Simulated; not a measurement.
# Cs6BeGe2: from a guess to a relaxed structure, part 2 of 3

The task: take a trial cell of Cs6BeGe2 to zero force and stress.

DFT PBE, scalar-relativistic, plane waves, PAW.

### 3 A loose first relaxation

input.yaml

```yaml
crystal:
  lattice:
    - [0.0, 5.89166637, 5.89166637]
    - [5.89166637, 0.0, 5.89166637]
    - [5.89166637, 5.89166637, 0.0]
  atoms:
    - { symbol: Cs, position: [0.5, 0.0, 0.0] }
    - { symbol: Cs, position: [0.0, 0.5, 0.5] }
    - { symbol: Cs, position: [0.0, 0.5, 0.0] }
    - { symbol: Cs, position: [0.5, 0.0, 0.5] }
    - { symbol: Cs, position: [0.0, 0.0, 0.5] }
    - { symbol: Cs, position: [0.5, 0.5, 0.0] }
    - { symbol: Be, position: [0.5, 0.5, 0.5] }
    - { symbol: Ge, position: [0.25, 0.25, 0.25] }
    - { symbol: Ge, position: [0.75, 0.75, 0.75] }
basis:
  ecutwfc: 420
kpoints:
  mp_grid: { grid: [4, 4, 4] }
hamiltonian:
  xc: pbe
scf:
  occupations: { method: gaussian, width: 0.1 }
  lower_state_search: "off"
output:
  forces: true
  stress: true
  eigenvalues: true
relax:
  adjacent_minimum: "off"
  f_tol: 0.04
  max_steps: 70
  cell: { stress_tol: 0.4 }
```

The run is started by

```sh
dft run input.yaml --threads 1 --pin off --max-ram 2560MiB --backend cpu --events-out ev --progress --plain --runs-dir out
```

What it wrote:

```text
Warning: RAYON_NUM_THREADS=1 ignored (pool sized by the plan → 1); use --threads N
Engine: dft, x86_64-unknown-linux-gnu
Pseudopotentials: kind: paw
Pseudopotential: Cs, paw, valence charge 9, recommended cutoff 420 eV (normal), Cs.paw
Pseudopotential: Be, paw, valence charge 2, recommended cutoff 420 eV (normal), Be.paw
Pseudopotential: Ge, paw, valence charge 14, recommended cutoff 420 eV (normal), Ge.paw
Functional definition: PBE
  parameter kappa = 0.804
  parameter beta = 0.06672455060314922
  exchange = pbe_x(kappa = kappa, mu = beta*pi^2/3)
  correlation = pbe_c(beta = beta)
Crystal: 9 atoms, lattice volume = 409.020 Å³
Basis set: ecut = 420 eV, 7943 PW (Γ), exchange–correlation on 120×120×120 points (8 copies of the dense FFT grid, shifted against one another)
Bands: 51, of which v1, the nominal top of the filled ones, is band 42 counted from 1 (41 counted from 0)
Symmetry: 48 space group operations
Space group: Fm-3m (ITA 225), of the structure as read, at distance tolerance 7.4e-5 Å
k-points: 8 of 64
Non-local potential: Cs, projectors of the file, l = 0: 3, l = 1: 2, l = 2: 2, l = 3: 2
Non-local potential: Be, projectors of the file, l = 0: 2, l = 1: 2, l = 2: 1
Non-local potential: Ge, projectors of the file, l = 0: 2, l = 1: 2, l = 2: 3, l = 3: 1
PAW form: soft (Blöchl's): semilocal exchange-correlation on the pseudo side does not see the compensation charge
PAW one-centre angular grid: Cs, 194 points (default); XC on 64 Gauss nodes
PAW one-centre angular grid: Be, 110 points (default); XC on 64 Gauss nodes
PAW one-centre angular grid: Ge, 590 points (default); XC on 64 Gauss nodes
Initial density: superposition of atomic densities (neutral atoms: chi_scale 0, normalization atom), corrected by the library's trained network
Initial wavefunctions: pseudopotential atomic-orbital guess
Functional: x = pbe(κ = 0.804, μ = 0.2195149727645171), c = pbe(β = 0.06672455060314922)
SCF iter   1: F=—  HF=-42697.864791 eV  |F-HF|=—  |Δ(HF+E_count)|=         —  Δρ=8.51e-3  dr2=1.73e0  ethr=1.77e-3  ⟨swp⟩=13.2  Hψ=2253  notcnv=0
preconditioner: auto → LDOS  [metal: Δε(μ)=0.027 eV  Ē_g=8.680 eV  σ=0.100 eV  W_gap=0.15  n_scr=58 (ndim 8)  ℏωp=13.2 eV  f_vac=0.093  D(μ)=11.14/eV (n_scr^D=64)  β→1.0]
SCF iter   2: F=—  HF=-42697.596835 eV  |F-HF|=—  |Δ(HF+E_count)|=   2.68e-1  Δρ=2.92e-3  dr2=9.06e-2  ethr=1.77e-3  ⟨swp⟩=2.8  Hψ=584  notcnv=0  defer=12
SCF iter   3: F=—  HF=-42697.608140 eV  |F-HF|=—  |Δ(HF+E_count)|=   1.13e-2  Δρ=2.28e-3  dr2=3.58e-2  ethr=1.08e-4  ⟨swp⟩=2.0  Hψ=778  notcnv=0  defer=12
SCF iter   4: F=—  HF=-42697.590363 eV  |F-HF|=—  |Δ(HF+E_count)|=   1.78e-2  Δρ=5.58e-4  dr2=4.16e-3  ethr=4.26e-5  ⟨swp⟩=2.0  Hψ=730  notcnv=0  defer=12
SCF iter   5: F=—  HF=-42697.590116 eV  |F-HF|=—  |Δ(HF+E_count)|=   2.47e-4  Δρ=1.25e-4  dr2=2.62e-4  ethr=4.95e-6  ⟨swp⟩=2.0  Hψ=666  notcnv=0  defer=12
SCF iter   6: F=—  HF=-42697.590179 eV  |F-HF|=—  |Δ(HF+E_count)|=   6.28e-5  Δρ=4.07e-5  dr2=2.66e-5  ethr=3.12e-7  ⟨swp⟩=2.0  Hψ=447  notcnv=0  defer=12
SCF iter   7: F=—  HF=-42697.590320 eV  |F-HF|=—  |Δ(HF+E_count)|=   1.41e-4  Δρ=8.01e-6  dr2=6.71e-7  ethr=3.17e-8  ⟨swp⟩=2.0  Hψ=508  notcnv=0  defer=12
SCF iter   8: F=-42697.590321 eV  HF=-42697.590321 eV  |F-HF|=6.67e-9  |Δ(HF+E_count)|=   2.80e-7  Δρ=1.58e-6  dr2=1.99e-8  ethr=1.19e-10  ⟨swp⟩=15.0  Hψ=1981  notcnv=0
SCF 1 converged in 8 iterations: F = -42697.590321 eV  dr2 = 1.99e-8
relax step   1: F+E_penalty+E_count = -42697.59032055 eV  Δ(F+E_penalty+E_count) = +0.000e0 eV  max|allowed force component| = 6.168e-18 eV/Å  Δτ_max = 0.0000 Å  P = +7.979 GPa  Ω = 409.020 Å³  (8 SCF iters, dr2 threshold 1.00e-7 eV, accepted)
Crystal: 9 atoms, lattice volume = 472.253 Å³
Basis set: ecut = 420 eV, 9257 PW (Γ), exchange–correlation on 120×120×120 points (8 copies of the dense FFT grid, shifted against one another)
Initial density: handed on by an earlier stage of this run
Initial wavefunctions: those handed on with the density
iter 1 solved again at ethr=2.00e-4 eV; its pass at ethr=3.10e-3 eV (dr2=1.68e-1 eV) is discarded
SCF iter   1: F=—  HF=-42700.035956 eV  |F-HF|=—  |Δ(HF+E_count)|=         —  Δρ=3.48e-3  dr2=1.70e-1  ethr=2.00e-4  ⟨swp⟩=1.1  Hψ=2244  notcnv=0
preconditioner: auto → LDOS  [metal: Δε(μ)=0.096 eV  Ē_g=8.610 eV  σ=0.100 eV  W_gap=0.44  n_scr=64 (ndim 8)  ℏωp=12.3 eV  f_vac=0.108  D(μ)=8.62/eV (n_scr^D=58)  β→1.0]
SCF iter   2: F=—  HF=-42700.005243 eV  |F-HF|=—  |Δ(HF+E_count)|=   3.07e-2  Δρ=1.53e-3  dr2=2.17e-2  ethr=2.00e-4  ⟨swp⟩=2.0  Hψ=752  notcnv=0
SCF iter   3: F=—  HF=-42700.003608 eV  |F-HF|=—  |Δ(HF+E_count)|=   1.63e-3  Δρ=9.72e-4  dr2=4.20e-3  ethr=2.58e-5  ⟨swp⟩=2.0  Hψ=742  notcnv=0
SCF iter   4: F=—  HF=-42700.000489 eV  |F-HF|=—  |Δ(HF+E_count)|=   3.12e-3  Δρ=3.36e-4  dr2=1.18e-3  ethr=5.00e-6  ⟨swp⟩=2.0  Hψ=747  notcnv=0
SCF iter   5: F=—  HF=-42700.000262 eV  |F-HF|=—  |Δ(HF+E_count)|=   2.27e-4  Δρ=9.16e-5  dr2=9.86e-5  ethr=1.41e-6  ⟨swp⟩=2.0  Hψ=746  notcnv=0
SCF iter   6: F=—  HF=-42700.000430 eV  |F-HF|=—  |Δ(HF+E_count)|=   1.68e-4  Δρ=1.54e-5  dr2=4.04e-6  ethr=1.17e-7  ⟨swp⟩=2.0  Hψ=765  notcnv=0
SCF iter   7: F=-42700.000431 eV  HF=-42700.000431 eV  |F-HF|=5.43e-8  |Δ(HF+E_count)|=   6.92e-7  Δρ=3.74e-6  dr2=2.52e-7  ethr=1.07e-9  ⟨swp⟩=10.2  Hψ=1965  notcnv=0
SCF 2 converged in 7 iterations: F = -42700.000431 eV  dr2 = 2.52e-7
relax step   2: F+E_penalty+E_count = -42700.00043073 eV  Δ(F+E_penalty+E_count) = -2.410e0 eV  max|allowed force component| = 1.279e-17 eV/Å  Δτ_max = 0.0000 Å  P = +4.562 GPa  Ω = 472.253 Å³  energy of the carried Pulay correction = -1.279e-3 eV  (7 SCF iters, dr2 threshold 9.00e-7 eV, accepted)
Crystal: 9 atoms, lattice volume = 541.196 Å³
Basis set: ecut = 420 eV, 10657 PW (Γ), exchange–correlation on 120×120×120 points (8 copies of the dense FFT grid, shifted against one another)
iter 1 solved again at ethr=8.70e-5 eV; its pass at ethr=3.10e-3 eV (dr2=7.31e-2 eV) is discarded
SCF iter   1: F=—  HF=-42701.469585 eV  |F-HF|=—  |Δ(HF+E_count)|=         —  Δρ=2.54e-3  dr2=7.42e-2  ethr=8.70e-5  ⟨swp⟩=1.2  Hψ=2335  notcnv=0
preconditioner: auto → LDOS  [metal: Δε(μ)=0.047 eV  Ē_g=8.568 eV  σ=0.100 eV  W_gap=0.26  n_scr=64 (ndim 8)  ℏωp=11.5 eV  f_vac=0.146  D(μ)=7.61/eV (n_scr^D=26)  β→1.0]
SCF iter   2: F=—  HF=-42701.455618 eV  |F-HF|=—  |Δ(HF+E_count)|=   1.40e-2  Δρ=1.10e-3  dr2=1.49e-2  ethr=8.70e-5  ⟨swp⟩=2.0  Hψ=745  notcnv=0
SCF iter   3: F=—  HF=-42701.453959 eV  |F-HF|=—  |Δ(HF+E_count)|=   1.66e-3  Δρ=6.00e-4  dr2=1.86e-3  ethr=1.78e-5  ⟨swp⟩=2.0  Hψ=743  notcnv=0
SCF iter   4: F=—  HF=-42701.452408 eV  |F-HF|=—  |Δ(HF+E_count)|=   1.55e-3  Δρ=1.23e-4  dr2=2.50e-4  ethr=2.21e-6  ⟨swp⟩=2.0  Hψ=747  notcnv=0
SCF iter   5: F=—  HF=-42701.452524 eV  |F-HF|=—  |Δ(HF+E_count)|=   1.15e-4  Δρ=4.28e-5  dr2=3.13e-5  ethr=2.98e-7  ⟨swp⟩=3.0  Hψ=778  notcnv=0
SCF iter   6: F=—  HF=-42701.452525 eV  |F-HF|=—  |Δ(HF+E_count)|=   1.20e-6  Δρ=1.21e-5  dr2=2.20e-6  ethr=3.72e-8  ⟨swp⟩=2.0  Hψ=476  notcnv=0
SCF iter   7: F=-42701.452525 eV  HF=-42701.452525 eV  |F-HF|=4.55e-9  |Δ(HF+E_count)|=   8.88e-8  Δρ=1.83e-6  dr2=5.34e-8  ethr=1.07e-9  ⟨swp⟩=9.2  Hψ=1796  notcnv=0
SCF 3 converged in 7 iterations: F = -42701.452525 eV  dr2 = 5.34e-8
relax step   3: F+E_penalty+E_count = -42701.45252506 eV  Δ(F+E_penalty+E_count) = -1.452e0 eV  max|allowed force component| = 1.555e-17 eV/Å  Δτ_max = 0.0000 Å  P = +2.375 GPa  Ω = 541.196 Å³  energy of the carried Pulay correction = -2.480e-3 eV  (7 SCF iters, dr2 threshold 9.00e-7 eV, accepted)
[... 12 lines left out ...]
relax step   4: F+E_penalty+E_count = -42702.18775487 eV  Δ(F+E_penalty+E_count) = -7.352e-1 eV  max|allowed force component| = 1.503e-17 eV/Å  Δτ_max = 0.0000 Å  P = +0.845 GPa  Ω = 616.541 Å³  energy of the carried Pulay correction = -3.613e-3 eV  (7 SCF iters, dr2 threshold 9.00e-7 eV, accepted)
[... 11 lines left out ...]
relax step   5: F+E_penalty+E_count = -42702.31959219 eV  Δ(F+E_penalty+E_count) = -1.318e-1 eV  max|allowed force component| = 1.600e-17 eV/Å  Δτ_max = 0.0000 Å  P = -0.003 GPa  Ω = 667.757 Å³  energy of the carried Pulay correction = -4.295e-3 eV  (6 SCF iters, dr2 threshold 9.00e-7 eV, accepted)
[... 15 lines left out ...]
relax step   6: F+E_penalty+E_count = -42702.57854756 eV  Δ(F+E_penalty+E_count) = -2.590e-1 eV  max|allowed force component| = 9.894e-18 eV/Å  Δτ_max = 0.0000 Å  P = +0.602 GPa  Ω = 667.757 Å³  stress off target by 6.02e-1 GPa  SCF on the basis re-selected at this cell (its energy is not comparable with the rows above)  (10 SCF iters)
[... 12 lines left out ...]
relax step   7: F+E_penalty+E_count = -42702.68572391 eV  Δ(F+E_penalty+E_count) = -1.072e-1 eV  max|allowed force component| = 1.503e-17 eV/Å  Δτ_max = 0.0000 Å  P = +0.274 GPa  Ω = 707.874 Å³  energy of the carried Pulay correction = -7.712e-4 eV  (6 SCF iters, dr2 threshold 9.00e-7 eV, accepted)
[... 12 lines left out ...]
relax step   8: F+E_penalty+E_count = -42702.71948545 eV  Δ(F+E_penalty+E_count) = -3.376e-2 eV  max|allowed force component| = 8.095e-18 eV/Å  Δτ_max = 0.0000 Å  P = +0.032 GPa  Ω = 745.395 Å³  energy of the carried Pulay correction = -1.863e-3 eV  (7 SCF iters, accepted)
iter 1 solved again at ethr=6.10e-5 eV; its pass at ethr=3.10e-3 eV (dr2=5.13e-2 eV) is discarded
SCF iter   1: F=—  HF=-42702.528745 eV  |F-HF|=—  |Δ(HF+E_count)|=         —  Δρ=7.63e-4  dr2=1.34e-2  ethr=6.10e-5  ⟨swp⟩=1.9  Hψ=2330  notcnv=0
preconditioner: auto → LDOS  [metal: Δε(μ)=0.047 eV  Ē_g=8.557 eV  σ=0.100 eV  W_gap=0.25  n_scr=64 (ndim 8)  ℏωp=9.8 eV  f_vac=0.203  D(μ)=10.07/eV (n_scr^D=58)  β→1.0]
SCF iter   2: F=—  HF=-42702.722696 eV  |F-HF|=—  |Δ(HF+E_count)|=   1.94e-1  Δρ=5.12e-4  dr2=1.76e-2  ethr=1.60e-5  ⟨swp⟩=2.2  Hψ=581  notcnv=0
SCF iter   3: F=—  HF=-42702.717183 eV  |F-HF|=—  |Δ(HF+E_count)|=   5.51e-3  Δρ=2.47e-4  dr2=3.61e-3  ethr=1.60e-5  ⟨swp⟩=1.0  Hψ=408  notcnv=0
SCF iter   4: F=—  HF=-42702.720636 eV  |F-HF|=—  |Δ(HF+E_count)|=   3.45e-3  Δρ=1.04e-4  dr2=6.24e-4  ethr=4.29e-6  ⟨swp⟩=1.1  Hψ=409  notcnv=0
SCF iter   5: F=—  HF=-42702.720962 eV  |F-HF|=—  |Δ(HF+E_count)|=   3.26e-4  Δρ=7.42e-5  dr2=3.40e-4  ethr=7.43e-7  ⟨swp⟩=1.2  Hψ=411  notcnv=0
SCF iter   6: F=—  HF=-42702.720994 eV  |F-HF|=—  |Δ(HF+E_count)|=   3.20e-5  Δρ=3.14e-5  dr2=5.72e-5  ethr=4.05e-7  ⟨swp⟩=1.6  Hψ=420  notcnv=0
SCF iter   7: F=—  HF=-42702.720967 eV  |F-HF|=—  |Δ(HF+E_count)|=   2.70e-5  Δρ=2.43e-5  dr2=3.50e-5  ethr=6.81e-8  ⟨swp⟩=1.2  Hψ=412  notcnv=0
SCF iter   8: F=—  HF=-42702.720985 eV  |F-HF|=—  |Δ(HF+E_count)|=   1.77e-5  Δρ=2.03e-6  dr2=2.04e-7  ethr=4.17e-8  ⟨swp⟩=2.0  Hψ=446  notcnv=0
SCF iter   9: F=—  HF=-42702.720891 eV  |F-HF|=—  |Δ(HF+E_count)|=   9.39e-5  Δρ=1.15e-6  dr2=5.10e-8  ethr=2.43e-10  ⟨swp⟩=2.9  Hψ=690  notcnv=0
SCF iter  10: F=-42702.720891 eV  HF=-42702.720891 eV  |F-HF|=8.88e-10  |Δ(HF+E_count)|=   5.33e-8  Δρ=2.71e-7  dr2=2.12e-9  ethr=6.86e-12  ⟨swp⟩=8.8  Hψ=1766  notcnv=0
SCF 9 converged in 10 iterations: F = -42702.720891 eV  dr2 = 2.12e-9
relax step   9: F+E_penalty+E_count = -42702.72089135 eV  Δ(F+E_penalty+E_count) = -1.406e-3 eV  max|allowed force component| = 7.838e-18 eV/Å  Δτ_max = 0.0000 Å  P = +0.033 GPa  Ω = 745.395 Å³  stress off target by 3.30e-2 GPa  SCF on the basis re-selected at this cell (its energy is not comparable with the rows above)  (10 SCF iters)
basis re-selected at this cell: Δ(F+E_penalty+E_count) = -1.406e-3 eV, ΔP = +0.001 GPa vs the last step (what re-selecting the basis moved, of the pressure what is left beyond the Pulay correction that the steps carried, after the strain that the cell walked since its last selection, with what the two solves' SCF thresholds leave and, on support functions, any second-order correction that the steps lacked; it is no measure of the basis error at this ecutwfc). This SCF's stress stands 3.30e-2 GPa from its target on what of the cell is left free (relax.cell.stress_tol is 4.00e-1 GPa) and its largest allowed force component is 7.84e-18 eV/Å (relax.f_tol is 4.00e-2 eV/Å): within both
SCF converged after 10 iterations
Free energy (F): -42702.720891 eV
Harris-Foulkes:  -42702.720891 eV  (|F-HF|=8.88e-10)
Internal energy: -42702.671415 eV  (E = F + TS)
E sigma→0 (E₀):  -42702.696153 eV
Entropy (-TS):   -0.049477 eV (-5.497 meV/atom)
Fermi energy:    2.246220 eV
--- Per-component energies (eV) ---
  E_band       = -961.273426
  E_kinetic    = 1080.013339
  E_local      = -10137.234480  (includes V_loc(G=0)·N_el)
  E_nonlocal   = 1018.852337
  E_hartree    = 4355.825802
  E_xc         = -1205.479412
  E_vxc        = -893.519683  (∫ρ·V_xc dr)
  E_paw        = -34493.699307  (= ΣΔE_a)
  E_vpaw       = -741.040918  (= ΣTr[D̂ρ^β])
  E_aug_tail   = 0.000662  (compensation charges beyond the density's cutoff)
  E_ewald      = -3320.950356
  E_smearing   = -0.049477  (= −TS)
  E_closure    = -0.000000  (closes the sum)
  Σ components = -42702.720891   (vs F -42702.720891, Δ=0.00e0)
--- Forces (eV/Å), atoms counted from 1 ---
  atom   1  Cs     0.00000000    -0.00000000    -0.00000000
  atom   2  Cs     0.00000000    -0.00000000     0.00000000
  atom   3  Cs     0.00000000    -0.00000000    -0.00000000
  atom   4  Cs     0.00000000    -0.00000000    -0.00000000
  atom   5  Cs    -0.00000000    -0.00000000    -0.00000000
  atom   6  Cs     0.00000000     0.00000000    -0.00000000
  atom   7  Be     0.00000000    -0.00000000     0.00000000
  atom   8  Ge     0.00000000     0.00000000     0.00000000
  atom   9  Ge    -0.00000000    -0.00000000     0.00000000
  max |Σ_I F_I| component: 3.47e-18 eV/Å
--- Stress (GPa, compression-positive) ---
        0.033024       0.000000       0.000000
        0.000000       0.033024       0.000000
        0.000000       0.000000       0.033024
  P = ⅓ Tr σ = 0.0330 GPa (0.330 kbar)
--- Band table (eV; the first three rows and the last of 8) ---
  k-point 0: bands = ["-21.6637", "-21.6637", "-21.6624", "-21.6624", "-21.6579", "-21.6579", "-21.6579", "-21.6579", "-21.6579", "-21.6579", "-20.8097", "-20.7974", "-20.7974", "-20.7974", "-20.7900", "-20.7900", "-7.9811", "-7.7958", "-7.7958", "-7.7958", "-7.7596", "-7.7596", "-7.7596", "-7.6932", "-7.6932", "-7.6932", "-7.6227", "-7.6227", "-7.6227", "-7.5137", "-7.5137", "-7.5137", "-7.4469", "-7.4469", "-5.0292", "-4.3062", "-0.5921", "1.3221", "1.3221", "1.3221", "2.0953", "2.5202", "2.5202", "2.5202", "2.8191", "2.8191", "2.8191", "3.5727", "3.5727", "4.0571", "4.0571"]
  k-point 1: bands = ["-21.6635", "-21.6635", "-21.6626", "-21.6626", "-21.6579", "-21.6579", "-21.6579", "-21.6579", "-21.6579", "-21.6579", "-20.8079", "-20.7992", "-20.7964", "-20.7964", "-20.7911", "-20.7911", "-7.9302", "-7.7933", "-7.7821", "-7.7821", "-7.7621", "-7.7428", "-7.7428", "-7.7007", "-7.7007", "-7.6860", "-7.6361", "-7.6361", "-7.6302", "-7.5869", "-7.5097", "-7.5097", "-7.4635", "-7.4635", "-4.9154", "-4.4074", "-0.5667", "1.4317", "1.4678", "1.4678", "2.0192", "2.2977", "2.2977", "2.4747", "2.7369", "2.7369", "2.8055", "3.6828", "3.6828", "3.7083", "4.1534"]
  k-point 2: bands = ["-21.6631", "-21.6631", "-21.6631", "-21.6631", "-21.6579", "-21.6579", "-21.6579", "-21.6579", "-21.6579", "-21.6579", "-20.8036", "-20.8036", "-20.7937", "-20.7937", "-20.7937", "-20.7937", "-7.8298", "-7.8185", "-7.7611", "-7.7611", "-7.7356", "-7.7356", "-7.7349", "-7.7107", "-7.6905", "-7.6905", "-7.6761", "-7.6645", "-7.6645", "-7.6403", "-7.4932", "-7.4932", "-7.4927", "-7.4927", "-4.6555", "-4.6555", "-0.5404", "1.6223", "1.8295", "1.8310", "1.8310", "1.8686", "1.8686", "2.4361", "2.6702", "2.6702", "2.9679", "3.2604", "3.7404", "3.7404", "4.4091"]
  k-point 7: bands = ["-21.6634", "-21.6634", "-21.6627", "-21.6627", "-21.6579", "-21.6579", "-21.6579", "-21.6579", "-21.6579", "-21.6579", "-20.8014", "-20.8014", "-20.7975", "-20.7975", "-20.7921", "-20.7921", "-7.7790", "-7.7776", "-7.7776", "-7.7554", "-7.7372", "-7.7174", "-7.7174", "-7.7145", "-7.7045", "-7.7034", "-7.6854", "-7.6854", "-7.6583", "-7.6354", "-7.5499", "-7.5466", "-7.4776", "-7.4776", "-4.6446", "-4.6446", "-0.5237", "1.4035", "1.5052", "1.7635", "1.7635", "2.3651", "2.3709", "2.4450", "2.4450", "2.5927", "2.9534", "3.6133", "3.6133", "3.6736", "4.3980"]
--- Relaxed structure (7 steps of the walk, 7 accepted, 2 SCFs on fresh bases) ---
  F+E_penalty+E_count = -42702.72089135 eV   max|allowed force component| = 7.838e-18 eV/Å   (the final SCF, on the basis selected at the relaxed cell)
  cell:  # Å, volume = 745.3948 Å³
    - [-4.649526980017226e-33, 7.196457717839352, 7.196457717839352]
    - [7.196457717839352, -2.675070317270188e-34, 7.196457717839352]
    - [7.196457717839352, 7.196457717839352, -1.5540884700331554e-33]
  atoms:
    - { symbol: Cs, position: [0.5, 0.0, 0.0] }
    - { symbol: Cs, position: [0.0, 0.5, 0.5] }
    - { symbol: Cs, position: [0.0, 0.5, 0.0] }
    - { symbol: Cs, position: [0.5, 0.0, 0.5] }
    - { symbol: Cs, position: [-2.1052842582203807e-34, -2.1052842582203807e-34, 0.5] }
    - { symbol: Cs, position: [0.5, 0.5, 0.0] }
    - { symbol: Be, position: [0.5, 0.5, 0.5] }
    - { symbol: Ge, position: [0.25, 0.25, 0.25] }
    - { symbol: Ge, position: [0.7500000000000001, 0.7500000000000001, 0.7500000000000001] }
```

Wall time 2.6 min (1 thread of AMD EPYC 7B13 (Zen 3), shared host); peak memory 1 GiB.

Step by step:

```
step  E - E(step 1) (eV/cell)  largest force component (eV/Å)  pressure (GPa)  volume (Å³)
   1                   0.0000                          0.0000            7.98       409.02
   2                  -2.4101                          0.0000            4.56       472.25
   3                  -3.8622                          0.0000            2.38       541.20
   4                  -4.5974                          0.0000            0.84       616.54
   5                  -4.7293                          0.0000            0.00       667.76
   6                  -4.9882                          0.0000            0.60       667.76
   7                  -5.0954                          0.0000            0.27       707.87
   8                  -5.1292                          0.0000            0.03       745.39
   9                  -5.1306                          0.0000            0.03       745.39
```

Step 1 is the start. Steps 6, 9 each repeat the geometry before them on a plane-wave basis chosen anew, so the energy can jump there without any move.

Lengths and angles in the start's conventional setting:

|  | before | after | change |
| --- | --- | --- | --- |
| a (Å) | 11.783 | 14.393 | +22.1 % |
| b (Å) | 11.783 | 14.393 | +22.1 % |
| c (Å) | 11.783 | 14.393 | +22.1 % |
| volume (Å³/atom) | 45.45 | 82.82 | +82.2 % |
| shortest distance (Å) | 2.946 | 3.598 | +22.1 % |
| space group (0.01 Å) | Fm-3m | Fm-3m | same |

The run keeps the 48 symmetry operations of the start, so it could not have lowered the symmetry.

[end of part 2 of 3]
